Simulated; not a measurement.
# Ca3SiSe: a trial structure relaxed, part 2 of 3

The task: take a trial cell of Ca3SiSe to zero force and stress.

DFT PBE, scalar-relativistic, plane waves, PAW.

### 3 A loose first relaxation

Input file input.yaml:

```yaml
crystal:
  lattice:
    - [6.03280597, 0.0, 0.0]
    - [0.0, 6.03280597, 0.0]
    - [0.0, 0.0, 3.66779118]
  atoms:
    - { symbol: Ca, position: [0.5, 0.0, 0.20054678] }
    - { symbol: Ca, position: [0.0, 0.5, 0.20054678] }
    - { symbol: Ca, position: [0.0, 0.0, 0.08270557] }
    - { symbol: Si, position: [0.5, 0.5, 0.72291537] }
    - { symbol: Se, position: [0.5, 0.5, 0.17193763] }
basis:
  ecutwfc: 420
kpoints:
  mp_grid: { grid: [4, 4, 6] }
hamiltonian:
  xc: pbe
scf:
  occupations: { method: gaussian, width: 0.1 }
  lower_state_search: "off"
output:
  forces: true
  stress: true
  eigenvalues: true
relax:
  adjacent_minimum: "off"
  f_tol: 0.04
  max_steps: 70
  cell: { stress_tol: 0.4 }
```

Launch:

```console
$ dft run input.yaml --threads 1 --pin off --max-ram 2560MiB --backend cpu --events-out ev --progress --plain --runs-dir out
```

The log of the run:

```text
Warning: RAYON_NUM_THREADS=1 ignored (pool sized by the plan → 1); use --threads N
Engine: dft, x86_64-unknown-linux-gnu
Pseudopotentials: kind: paw
Pseudopotential: Ca, paw, valence charge 10, recommended cutoff 420 eV (normal), Ca.paw
Pseudopotential: Si, paw, valence charge 4, recommended cutoff 420 eV (normal), Si.paw
Pseudopotential: Se, paw, valence charge 16, recommended cutoff 420 eV (normal), Se.paw
Functional definition: PBE
  parameter kappa = 0.804
  parameter beta = 0.06672455060314922
  exchange = pbe_x(kappa = kappa, mu = beta*pi^2/3)
  correlation = pbe_c(beta = beta)
Crystal: 5 atoms, lattice volume = 133.488 Å³
Basis set: ecut = 420 eV, 2601 PW (Γ), exchange–correlation on 90×90×50 points (8 copies of the dense FFT grid, shifted against one another)
Bands: 30, of which v1, the nominal top of the filled ones, is band 25 counted from 1 (24 counted from 0)
Symmetry: 8 space group operations
Space group: P4mm (ITA 99), of the structure as read, at distance tolerance 5.1e-5 Å
k-points: 24 of 96 (time reversal used)
Non-local potential: Ca, projectors of the file, l = 0: 3, l = 1: 2, l = 2: 2
Non-local potential: Si, projectors of the file, l = 0: 2, l = 1: 2, l = 2: 2
Non-local potential: Se, projectors of the file, l = 0: 2, l = 1: 2, l = 2: 3, l = 3: 1
PAW form: soft (Blöchl's): semilocal exchange-correlation on the pseudo side does not see the compensation charge
PAW one-centre angular grid: Ca, 110 points (default); XC on 64 Gauss nodes
PAW one-centre angular grid: Si, 110 points (default); XC on 64 Gauss nodes
PAW one-centre angular grid: Se, 590 points (default); XC on 64 Gauss nodes
Initial density: superposition of atomic densities (neutral atoms: chi_scale 0, normalization atom), corrected by the library's trained network
Initial wavefunctions: pseudopotential atomic-orbital guess
Functional: x = pbe(κ = 0.804, μ = 0.2195149727645171), c = pbe(β = 0.06672455060314922)
SCF iter   1: F=—  HF=-11545.608007 eV  |F-HF|=—  |Δ(HF+E_count)|=         —  Δρ=4.26e-3  dr2=4.18e-2  ethr=1.77e-3  ⟨swp⟩=9.2  Hψ=3659  notcnv=0
preconditioner: auto → Kerker (q_TF=auto, 2.316 Å⁻¹)  [metal: Δε(μ)=0.052 eV  Ē_g=5.065 eV  σ=0.100 eV  W_gap=0.27  n_scr=30 (ndim 8)  ℏωp=12.0 eV  f_vac=0.000  D(μ)=2.56/eV (n_scr^D=10)]
SCF iter   2: F=—  HF=-11545.605150 eV  |F-HF|=—  |Δ(HF+E_count)|=   2.86e-3  Δρ=2.68e-3  dr2=1.73e-2  ethr=8.36e-5  ⟨swp⟩=1.8  Hψ=976  notcnv=0
SCF iter   3: F=—  HF=-11545.602962 eV  |F-HF|=—  |Δ(HF+E_count)|=   2.19e-3  Δρ=6.01e-4  dr2=1.02e-3  ethr=3.45e-5  ⟨swp⟩=2.4  Hψ=946  notcnv=0
SCF iter   4: F=—  HF=-11545.602889 eV  |F-HF|=—  |Δ(HF+E_count)|=   7.35e-5  Δρ=2.12e-4  dr2=1.10e-4  ethr=2.04e-6  ⟨swp⟩=2.1  Hψ=1304  notcnv=0
SCF iter   5: F=—  HF=-11545.602843 eV  |F-HF|=—  |Δ(HF+E_count)|=   4.56e-5  Δρ=8.68e-5  dr2=1.27e-5  ethr=2.20e-7  ⟨swp⟩=2.0  Hψ=1309  notcnv=0
SCF iter   6: F=—  HF=-11545.602839 eV  |F-HF|=—  |Δ(HF+E_count)|=   3.94e-6  Δρ=2.87e-5  dr2=1.43e-6  ethr=2.53e-8  ⟨swp⟩=2.0  Hψ=1313  notcnv=0  defer=1
SCF iter   7: F=—  HF=-11545.602839 eV  |F-HF|=—  |Δ(HF+E_count)|=   2.03e-7  Δρ=7.17e-6  dr2=1.03e-7  ethr=2.86e-9  ⟨swp⟩=2.2  Hψ=1001  notcnv=0  defer=1
SCF iter   8: F=-11545.602839 eV  HF=-11545.602839 eV  |F-HF|=7.20e-10  |Δ(HF+E_count)|=   2.17e-8  Δρ=1.63e-6  dr2=4.37e-9  ethr=2.00e-10  ⟨swp⟩=7.4  Hψ=3036  notcnv=0
SCF 1 converged in 8 iterations: F = -11545.602839 eV  dr2 = 4.37e-9
relax step   1: F+E_penalty+E_count = -11545.60283928 eV  Δ(F+E_penalty+E_count) = +0.000e0 eV  max|allowed force component| = 2.412e1 eV/Å  Δτ_max = 0.0000 Å  P = +30.343 GPa  Ω = 133.488 Å³  (8 SCF iters, dr2 threshold 1.00e-7 eV, accepted)
Crystal: 5 atoms, lattice volume = 141.667 Å³
Basis set: ecut = 420 eV, 2777 PW (Γ), exchange–correlation on 90×90×50 points (8 copies of the dense FFT grid, shifted against one another)
Initial density: handed on by an earlier stage of this run
Initial wavefunctions: those handed on with the density
iter 1 solved again at ethr=4.42e-4 eV; its pass at ethr=3.10e-3 eV (dr2=2.21e-1 eV) is discarded
SCF iter   1: F=—  HF=-11550.092457 eV  |F-HF|=—  |Δ(HF+E_count)|=         —  Δρ=1.20e-2  dr2=2.34e-1  ethr=4.42e-4  ⟨swp⟩=1.0  Hψ=4314  notcnv=0
preconditioner: auto → Kerker (q_TF=auto, 2.294 Å⁻¹)  [metal: Δε(μ)=0.049 eV  Ē_g=4.706 eV  σ=0.100 eV  W_gap=0.27  n_scr=30 (ndim 8)  ℏωp=11.5 eV  f_vac=0.000  D(μ)=3.86/eV (n_scr^D=30)]
SCF iter   2: F=—  HF=-11550.059410 eV  |F-HF|=—  |Δ(HF+E_count)|=   3.30e-2  Δρ=6.75e-3  dr2=9.01e-2  ethr=4.42e-4  ⟨swp⟩=2.0  Hψ=949  notcnv=0
SCF iter   3: F=—  HF=-11550.042949 eV  |F-HF|=—  |Δ(HF+E_count)|=   1.65e-2  Δρ=9.30e-4  dr2=2.27e-3  ethr=1.80e-4  ⟨swp⟩=2.5  Hψ=1031  notcnv=0
SCF iter   4: F=—  HF=-11550.042784 eV  |F-HF|=—  |Δ(HF+E_count)|=   1.64e-4  Δρ=2.96e-4  dr2=3.82e-4  ethr=4.55e-6  ⟨swp⟩=2.0  Hψ=1289  notcnv=0
SCF iter   5: F=—  HF=-11550.042779 eV  |F-HF|=—  |Δ(HF+E_count)|=   5.45e-6  Δρ=1.16e-4  dr2=2.82e-5  ethr=7.64e-7  ⟨swp⟩=2.0  Hψ=1323  notcnv=0
SCF iter   6: F=—  HF=-11550.042749 eV  |F-HF|=—  |Δ(HF+E_count)|=   2.94e-5  Δρ=3.95e-5  dr2=2.96e-6  ethr=5.64e-8  ⟨swp⟩=2.0  Hψ=1318  notcnv=0
SCF iter   7: F=-11550.042750 eV  HF=-11550.042750 eV  |F-HF|=4.35e-8  |Δ(HF+E_count)|=   4.97e-7  Δρ=1.23e-5  dr2=3.18e-7  ethr=1.00e-9  ⟨swp⟩=8.2  Hψ=3679  notcnv=0
SCF 2 converged in 7 iterations: F = -11550.042750 eV  dr2 = 3.18e-7
relax step   2: F+E_penalty+E_count = -11550.04274982 eV  Δ(F+E_penalty+E_count) = -4.440e0 eV  max|allowed force component| = 8.764e-1 eV/Å  Δτ_max = 0.0950 Å  P = +17.731 GPa  Ω = 141.667 Å³  energy of the carried Pulay correction = -5.980e-4 eV  (7 SCF iters, dr2 threshold 5.00e-7 eV, accepted)
Crystal: 5 atoms, lattice volume = 152.139 Å³
Basis set: ecut = 420 eV, 2961 PW (Γ), exchange–correlation on 90×90×50 points (8 copies of the dense FFT grid, shifted against one another)
iter 1 solved again at ethr=8.33e-4 eV; its pass at ethr=3.10e-3 eV (dr2=4.17e-1 eV) is discarded
SCF iter   1: F=—  HF=-11551.817159 eV  |F-HF|=—  |Δ(HF+E_count)|=         —  Δρ=7.79e-3  dr2=4.30e-1  ethr=8.33e-4  ⟨swp⟩=1.0  Hψ=4909  notcnv=0
preconditioner: auto → Kerker (q_TF=auto, 2.266 Å⁻¹)  [metal: Δε(μ)=0.006 eV  Ē_g=4.584 eV  σ=0.100 eV  W_gap=0.03  n_scr=30 (ndim 8)  ℏωp=11.1 eV  f_vac=0.000  D(μ)=3.19/eV (n_scr^D=18)]
SCF iter   2: F=—  HF=-11551.759770 eV  |F-HF|=—  |Δ(HF+E_count)|=   5.74e-2  Δρ=3.90e-3  dr2=9.22e-2  ethr=8.33e-4  ⟨swp⟩=2.4  Hψ=854  notcnv=0
SCF iter   3: F=—  HF=-11551.743612 eV  |F-HF|=—  |Δ(HF+E_count)|=   1.62e-2  Δρ=1.27e-3  dr2=5.70e-3  ethr=1.84e-4  ⟨swp⟩=2.4  Hψ=1041  notcnv=0
SCF iter   4: F=—  HF=-11551.742653 eV  |F-HF|=—  |Δ(HF+E_count)|=   9.58e-4  Δρ=5.94e-4  dr2=9.08e-4  ethr=1.14e-5  ⟨swp⟩=2.0  Hψ=1441  notcnv=0
SCF iter   5: F=—  HF=-11551.742178 eV  |F-HF|=—  |Δ(HF+E_count)|=   4.76e-4  Δρ=2.51e-4  dr2=1.75e-4  ethr=1.82e-6  ⟨swp⟩=2.0  Hψ=1312  notcnv=0
SCF iter   6: F=—  HF=-11551.742207 eV  |F-HF|=—  |Δ(HF+E_count)|=   2.93e-5  Δρ=6.89e-5  dr2=1.28e-5  ethr=3.50e-7  ⟨swp⟩=2.0  Hψ=1315  notcnv=0
SCF iter   7: F=—  HF=-11551.742204 eV  |F-HF|=—  |Δ(HF+E_count)|=   2.83e-6  Δρ=2.08e-5  dr2=1.12e-6  ethr=2.56e-8  ⟨swp⟩=2.1  Hψ=1254  notcnv=0
SCF iter   8: F=-11551.742204 eV  HF=-11551.742204 eV  |F-HF|=3.67e-8  |Δ(HF+E_count)|=   2.63e-7  Δρ=6.90e-6  dr2=8.04e-8  ethr=1.00e-9  ⟨swp⟩=8.9  Hψ=3970  notcnv=0
SCF 3 converged in 8 iterations: F = -11551.742204 eV  dr2 = 8.04e-8
relax step   3: F+E_penalty+E_count = -11551.74220411 eV  Δ(F+E_penalty+E_count) = -1.699e0 eV  max|allowed force component| = 1.137e0 eV/Å  Δτ_max = 0.1026 Å  P = +11.288 GPa  Ω = 152.139 Å³  energy of the carried Pulay correction = -1.314e-3 eV  (8 SCF iters, dr2 threshold 5.00e-7 eV, accepted)
[... from here on, the SCF cycles and remarks between the steps are left out ...]
relax step   4: F+E_penalty+E_count = -11553.11713347 eV  Δ(F+E_penalty+E_count) = -1.375e0 eV  max|allowed force component| = 1.462e0 eV/Å  Δτ_max = 0.1790 Å  P = +6.667 GPa  Ω = 161.955 Å³  energy of the carried Pulay correction = -1.939e-3 eV  (8 SCF iters, dr2 threshold 5.00e-7 eV, accepted)
relax step   5: F+E_penalty+E_count = -11554.13311494 eV  Δ(F+E_penalty+E_count) = -1.016e0 eV  max|allowed force component| = 1.538e0 eV/Å  Δτ_max = 0.1961 Å  P = +3.999 GPa  Ω = 168.059 Å³  energy of the carried Pulay correction = -2.308e-3 eV  (8 SCF iters, dr2 threshold 5.00e-7 eV, accepted)
relax step   6: F+E_penalty+E_count = -11554.96672841 eV  Δ(F+E_penalty+E_count) = -8.336e-1 eV  max|allowed force component| = 1.207e0 eV/Å  Δτ_max = 0.1953 Å  P = +1.862 GPa  Ω = 171.377 Å³  energy of the carried Pulay correction = -2.502e-3 eV  (8 SCF iters, dr2 threshold 5.00e-7 eV, accepted)
relax step   7: F+E_penalty+E_count = -11555.64170917 eV  Δ(F+E_penalty+E_count) = -6.750e-1 eV  max|allowed force component| = 5.831e-1 eV/Å  Δτ_max = 0.1917 Å  P = +0.066 GPa  Ω = 171.648 Å³  energy of the carried Pulay correction = -2.518e-3 eV  (7 SCF iters, dr2 threshold 5.00e-7 eV, accepted)
relax step   8: F+E_penalty+E_count = -11556.31054004 eV  Δ(F+E_penalty+E_count) = -6.688e-1 eV  max|allowed force component| = 2.945e-1 eV/Å  Δτ_max = 0.1063 Å  P = -1.011 GPa  Ω = 165.313 Å³  energy of the carried Pulay correction = -2.144e-3 eV  (8 SCF iters, dr2 threshold 5.00e-7 eV, accepted)
relax step   9: F+E_penalty+E_count = -11556.88853832 eV  Δ(F+E_penalty+E_count) = -5.780e-1 eV  max|allowed force component| = 4.849e-1 eV/Å  Δτ_max = 0.0766 Å  P = -0.816 GPa  Ω = 155.529 Å³  energy of the carried Pulay correction = -1.535e-3 eV  (9 SCF iters, dr2 threshold 5.00e-7 eV, accepted)
relax step  10: F+E_penalty+E_count = -11557.28033295 eV  Δ(F+E_penalty+E_count) = -3.918e-1 eV  max|allowed force component| = 7.257e-1 eV/Å  Δτ_max = 0.0340 Å  P = -0.684 GPa  Ω = 148.189 Å³  energy of the carried Pulay correction = -1.050e-3 eV  (7 SCF iters, dr2 threshold 5.00e-7 eV, accepted)
relax step  11: F+E_penalty+E_count = -11557.42712185 eV  Δ(F+E_penalty+E_count) = -1.468e-1 eV  max|allowed force component| = 1.050e0 eV/Å  Δτ_max = 0.1837 Å  P = +1.123 GPa  Ω = 136.549 Å³  energy of the carried Pulay correction = -2.280e-4 eV  (9 SCF iters, dr2 threshold 5.00e-7 eV, accepted)
relax step  12: F+E_penalty+E_count = -11557.53163936 eV  Δ(F+E_penalty+E_count) = -1.045e-1 eV  max|allowed force component| = 2.319e-1 eV/Å  Δτ_max = 0.0873 Å  P = -0.588 GPa  Ω = 139.629 Å³  energy of the carried Pulay correction = -4.524e-4 eV  (8 SCF iters, dr2 threshold 5.00e-7 eV, accepted)
relax step  13: F+E_penalty+E_count = -11557.54739432 eV  Δ(F+E_penalty+E_count) = -1.575e-2 eV  max|allowed force component| = 2.416e-2 eV/Å  Δτ_max = 0.0218 Å  P = -0.162 GPa  Ω = 139.417 Å³  energy of the carried Pulay correction = -4.370e-4 eV  (8 SCF iters, dr2 threshold 5.00e-7 eV, accepted)
relax step  14: F+E_penalty+E_count = -11558.03675358 eV  Δ(F+E_penalty+E_count) = -4.894e-1 eV  max|allowed force component| = 2.161e-2 eV/Å  Δτ_max = 0.0000 Å  P = +2.988 GPa  Ω = 139.417 Å³  stress off target by 8.88e0 GPa  SCF on the basis re-selected at this cell (its energy is not comparable with the rows above)  (7 SCF iters)
relax step  15: F+E_penalty+E_count = -11558.24744992 eV  Δ(F+E_penalty+E_count) = -2.107e-1 eV  max|allowed force component| = 1.667e-1 eV/Å  Δτ_max = 0.0440 Å  P = +1.492 GPa  Ω = 143.034 Å³  energy of the carried Pulay correction = -2.261e-4 eV  (7 SCF iters, dr2 threshold 5.00e-7 eV, accepted)
relax step  16: F+E_penalty+E_count = -11558.39463658 eV  Δ(F+E_penalty+E_count) = -1.472e-1 eV  max|allowed force component| = 1.814e-1 eV/Å  Δτ_max = 0.0245 Å  P = +0.626 GPa  Ω = 144.425 Å³  energy of the carried Pulay correction = -3.279e-4 eV  (7 SCF iters, dr2 threshold 5.00e-7 eV, accepted)
relax step  17: F+E_penalty+E_count = -11558.49761019 eV  Δ(F+E_penalty+E_count) = -1.030e-1 eV  max|allowed force component| = 2.111e-2 eV/Å  Δτ_max = 0.0195 Å  P = +0.388 GPa  Ω = 143.071 Å³  energy of the carried Pulay correction = -2.445e-4 eV  (7 SCF iters, dr2 threshold 5.00e-7 eV, accepted)
relax step  18: F+E_penalty+E_count = -11558.54238998 eV  Δ(F+E_penalty+E_count) = -4.478e-2 eV  max|allowed force component| = 8.665e-2 eV/Å  Δτ_max = 0.0276 Å  P = +0.208 GPa  Ω = 141.569 Å³  energy of the carried Pulay correction = -1.574e-4 eV  (6 SCF iters, dr2 threshold 5.00e-7 eV, accepted)
relax step  19: F+E_penalty+E_count = -11558.54530308 eV  Δ(F+E_penalty+E_count) = -2.913e-3 eV  max|allowed force component| = 4.040e-2 eV/Å  Δτ_max = 0.0095 Å  P = +0.085 GPa  Ω = 141.554 Å³  energy of the carried Pulay correction = -1.592e-4 eV  (6 SCF iters, dr2 threshold 5.00e-7 eV, accepted)
relax step  20: F+E_penalty+E_count = -11558.54425012 eV  Δ(F+E_penalty+E_count) = +1.053e-3 eV  max|allowed force component| = 7.244e-2 eV/Å  Δτ_max = 0.0089 Å  P = -0.061 GPa  Ω = 142.039 Å³  energy of the carried Pulay correction = -1.893e-4 eV  (6 SCF iters, dr2 threshold 1.02e-7 eV, rejected (line search))
relax step  21: F+E_penalty+E_count = -11558.54563639 eV  Δ(F+E_penalty+E_count) = -3.333e-4 eV  max|allowed force component| = 3.677e-3 eV/Å  Δτ_max = 0.0027 Å  P = +0.008 GPa  Ω = 141.885 Å³  energy of the carried Pulay correction = -1.795e-4 eV  (7 SCF iters, accepted)
Basis set: ecut = 420 eV, 2761 PW (Γ), exchange–correlation on 72×72×90 points (8 copies of the dense FFT grid, shifted against one another)
iter 1 solved again at ethr=2.79e-7 eV; its pass at ethr=3.10e-3 eV (dr2=1.40e-4 eV) is discarded
SCF iter   1: F=—  HF=-11558.546168 eV  |F-HF|=—  |Δ(HF+E_count)|=         —  Δρ=4.96e-4  dr2=9.85e-6  ethr=2.79e-7  ⟨swp⟩=3.2  Hψ=5613  notcnv=0
preconditioner: auto → Resta (q_TF=auto, 2.293 Å⁻¹)  ε∞=7.4  [insulator: Δε(μ)=0.198 eV  Ē_g=4.626 eV  σ=0.100 eV  W_gap=0.83  n_scr=28 (ndim 8)  ℏωp=11.7 eV  f_vac=0.000  D(μ)=1.22/eV (n_scr^D=2)  ε∞_Penn≈7.4]
SCF iter   2: F=—  HF=-11558.547507 eV  |F-HF|=—  |Δ(HF+E_count)|=   1.34e-3  Δρ=2.51e-4  dr2=2.64e-6  ethr=1.97e-8  ⟨swp⟩=2.0  Hψ=1259  notcnv=0
SCF iter   3: F=—  HF=-11558.547957 eV  |F-HF|=—  |Δ(HF+E_count)|=   4.50e-4  Δρ=2.52e-5  dr2=7.40e-8  ethr=5.27e-9  ⟨swp⟩=2.0  Hψ=886  notcnv=0
SCF iter   4: F=—  HF=-11558.547961 eV  |F-HF|=—  |Δ(HF+E_count)|=   4.14e-6  Δρ=2.27e-6  dr2=3.29e-9  ethr=1.48e-10  ⟨swp⟩=2.0  Hψ=1317  notcnv=0
SCF iter   5: F=-11558.547961 eV  HF=-11558.547961 eV  |F-HF|=1.36e-10  |Δ(HF+E_count)|=   2.33e-9  Δρ=3.99e-7  dr2=2.33e-10  ethr=6.40e-12  ⟨swp⟩=5.4  Hψ=2999  notcnv=0
SCF 22 converged in 5 iterations: F = -11558.547961 eV  dr2 = 2.33e-10
relax step  22: F+E_penalty+E_count = -11558.54796112 eV  Δ(F+E_penalty+E_count) = -2.325e-3 eV  max|allowed force component| = 3.774e-3 eV/Å  Δτ_max = 0.0000 Å  P = +0.033 GPa  Ω = 141.885 Å³  stress off target by 6.59e-2 GPa  SCF on the basis re-selected at this cell (its energy is not comparable with the rows above)  (5 SCF iters)
basis re-selected at this cell: Δ(F+E_penalty+E_count) = -2.325e-3 eV, ΔP = +0.025 GPa vs the last step (what re-selecting the basis moved, of the pressure what is left beyond the Pulay correction that the steps carried, after the strain that the cell walked since its last selection, with what the two solves' SCF thresholds leave and, on support functions, any second-order correction that the steps lacked; it is no measure of the basis error at this ecutwfc). The dense FFT grid was sized anew with the basis: this SCF ran on 36×36×45 points, the steps before it on 36×36×36, so part of this shift can come from that change (see relax.cell in the input reference). This SCF's stress stands 6.59e-2 GPa from its target on what of the cell is left free (relax.cell.stress_tol is 4.00e-1 GPa) and its largest allowed force component is 3.77e-3 eV/Å (relax.f_tol is 4.00e-2 eV/Å): within both
SCF converged after 5 iterations
Free energy (F): -11558.547961 eV
Harris-Foulkes:  -11558.547961 eV  (|F-HF|=1.36e-10)
Internal energy: -11558.541858 eV  (E = F + TS)
E sigma→0 (E₀):  -11558.544909 eV
Entropy (-TS):   -0.006103 eV (-1.221 meV/atom)
Fermi energy:    7.267977 eV
--- Per-component energies (eV) ---
  E_band       = -846.494053
  E_kinetic    = 991.649697
  E_local      = -5264.549184  (includes V_loc(G=0)·N_el)
  E_nonlocal   = -378.870701
  E_hartree    = 2220.255849
  E_xc         = -570.880809
  E_vxc        = -658.199580  (∫ρ·V_xc dr)
  E_paw        = -4998.880072  (= ΣΔE_a)
  E_vpaw       = 22.964342  (= ΣTr[D̂ρ^β])
  E_aug_tail   = -0.000611  (compensation charges beyond the density's cutoff)
  E_ewald      = -3557.266026
  E_smearing   = -0.006103  (= −TS)
  E_closure    = 0.000000  (closes the sum)
  Σ components = -11558.547961   (vs F -11558.547961, Δ=0.00e0)
--- Forces (eV/Å), atoms counted from 1 ---
  atom   1  Ca    -0.00000000     0.00000000     0.00072213
  atom   2  Ca     0.00000000    -0.00000000     0.00072213
  atom   3  Ca     0.00000000     0.00000000    -0.00377483
  atom   4  Si     0.00000000    -0.00000000     0.00064713
  atom   5  Se     0.00000000     0.00000000     0.00167832
  max |Σ_I F_I| component: 5.11e-6 eV/Å
--- Stress (GPa, compression-positive) ---
        0.017219       0.000000       0.000000
        0.000000       0.017219      -0.000000
        0.000000      -0.000000       0.065869
  P = ⅓ Tr σ = 0.0334 GPa (0.334 kbar)
--- Band table (eV; the first three rows and the last of 24) ---
  k-point 0: bands = ["-41.1488", "-41.1245", "-41.1245", "-41.0549", "-41.0522", "-34.8258", "-33.9347", "-33.8791", "-15.8224", "-15.8224", "-15.7847", "-15.1044", "-15.1044", "-14.9739", "-14.8958", "-14.8452", "-14.8452", "-6.5174", "0.2301", "2.0635", "3.8030", "3.8030", "5.4481", "6.4870", "6.4870", "7.7237", "7.9991", "8.3508", "9.6305", "9.8817"]
  k-point 1: bands = ["-41.1488", "-41.1245", "-41.1245", "-41.0549", "-41.0522", "-34.8257", "-33.9348", "-33.8791", "-15.8221", "-15.8221", "-15.7836", "-15.1046", "-15.1046", "-14.9757", "-14.8959", "-14.8452", "-14.8452", "-6.5049", "-0.0758", "2.6057", "3.7838", "3.7838", "5.5646", "6.5470", "6.5470", "7.7399", "7.8281", "8.3878", "9.1096", "9.9487"]
  k-point 2: bands = ["-41.1488", "-41.1245", "-41.1245", "-41.0549", "-41.0522", "-34.8257", "-33.9348", "-33.8791", "-15.8217", "-15.8217", "-15.7813", "-15.1050", "-15.1050", "-14.9792", "-14.8961", "-14.8453", "-14.8453", "-6.4794", "-0.4852", "3.6846", "3.7468", "3.7468", "5.8509", "6.6707", "6.6707", "6.9569", "8.0565", "8.0915", "8.4719", "9.8305"]
  k-point 23: bands = ["-41.1488", "-41.1245", "-41.1245", "-41.0549", "-41.0522", "-34.8253", "-33.9064", "-33.9064", "-15.8299", "-15.8299", "-15.7842", "-15.1819", "-15.1316", "-14.9309", "-14.9309", "-14.8203", "-14.8129", "-6.3662", "0.0178", "3.1653", "3.1653", "4.2122", "5.1896", "5.1896", "6.6328", "7.4530", "7.9348", "9.2033", "9.2033", "9.7150"]
--- Relaxed structure (20 steps of the walk, 19 accepted, 2 SCFs on fresh bases) ---
  F+E_penalty+E_count = -11558.54796112 eV   max|allowed force component| = 3.774e-3 eV/Å   (the final SCF, on the basis selected at the relaxed cell)
  cell:  # Å, volume = 141.8849 Å³
    - [4.815368388952844, -1.7050613143908428e-34, 7.786446669051515e-32]
    - [-1.7050613143908428e-34, 4.815368388952844, 0.0]
    - [4.7339597126621206e-32, 0.0, 6.11895193673925]
  atoms:
    - { symbol: Ca, position: [0.49999999999999994, -2.6727647100921956e-51, 0.3826019022570341] }
    - { symbol: Ca, position: [5.012112154318057e-34, 0.49999999999999994, 0.3826019022570341] }
    - { symbol: Ca, position: [-1.1867851550113e-33, 1.6472184286297693e-83, -0.15670497647746653] }
    - { symbol: Si, position: [0.49999999999999994, 0.49999999999999994, 0.6801984264199427] }
    - { symbol: Se, position: [0.49999999999999994, 0.49999999999999994, 0.08995487554345591] }
```

Wall time 3.9 min (1 thread of Intel Xeon Platinum 8259CL at 2.50GHz (Skylake/Cascade Lake), shared host); peak memory 0.44 GiB.

Step by step:

```csv
step,energy from step 1 (eV/cell),largest force component (eV/Å),pressure (GPa),volume (Å³)
1,0.0000,24.1159,30.34,133.49
2,-4.4399,0.8764,17.73,141.67
3,-6.1394,1.1370,11.29,152.14
4,-7.5143,1.4622,6.67,161.96
5,-8.5303,1.5375,4.00,168.06
6,-9.3639,1.2074,1.86,171.38
7,-10.0389,0.5831,0.07,171.65
8,-10.7077,0.2945,-1.01,165.31
9,-11.2857,0.4849,-0.82,155.53
10,-11.6775,0.7257,-0.68,148.19
11,-11.8243,1.0501,1.12,136.55
12,-11.9288,0.2319,-0.59,139.63
13,-11.9446,0.0242,-0.16,139.42
14,-12.4339,0.0216,2.99,139.42
15,-12.6446,0.1667,1.49,143.03
16,-12.7918,0.1814,0.63,144.42
17,-12.8948,0.0211,0.39,143.07
18,-12.9396,0.0866,0.21,141.57
19,-12.9425,0.0404,0.08,141.55
20,-12.9414,0.0724,-0.06,142.04
21,-12.9428,0.0037,0.01,141.88
22,-12.9451,0.0038,0.03,141.88
```

Step 1 is the start. Steps 14, 22 each repeat the geometry before them on a plane-wave basis chosen anew, so the energy can jump there without any move. Step 20 was tried and not accepted.

|  | before | after | change |
| --- | --- | --- | --- |
| a (Å) | 6.033 | 4.815 | -20.2 % |
| b (Å) | 6.033 | 4.815 | -20.2 % |
| c (Å) | 3.668 | 6.119 | +66.8 % |
| volume (Å³/atom) | 26.70 | 28.38 | +6.3 % |
| shortest distance (Å) | 1.647 | 2.507 | +52.2 % |
| space group (0.01 Å) | P4mm | P4mm | same |

Forces and stress were held to the start's 8 operations: a distortion of lower symmetry was not tested.

(Continued in part 3 of 3.)
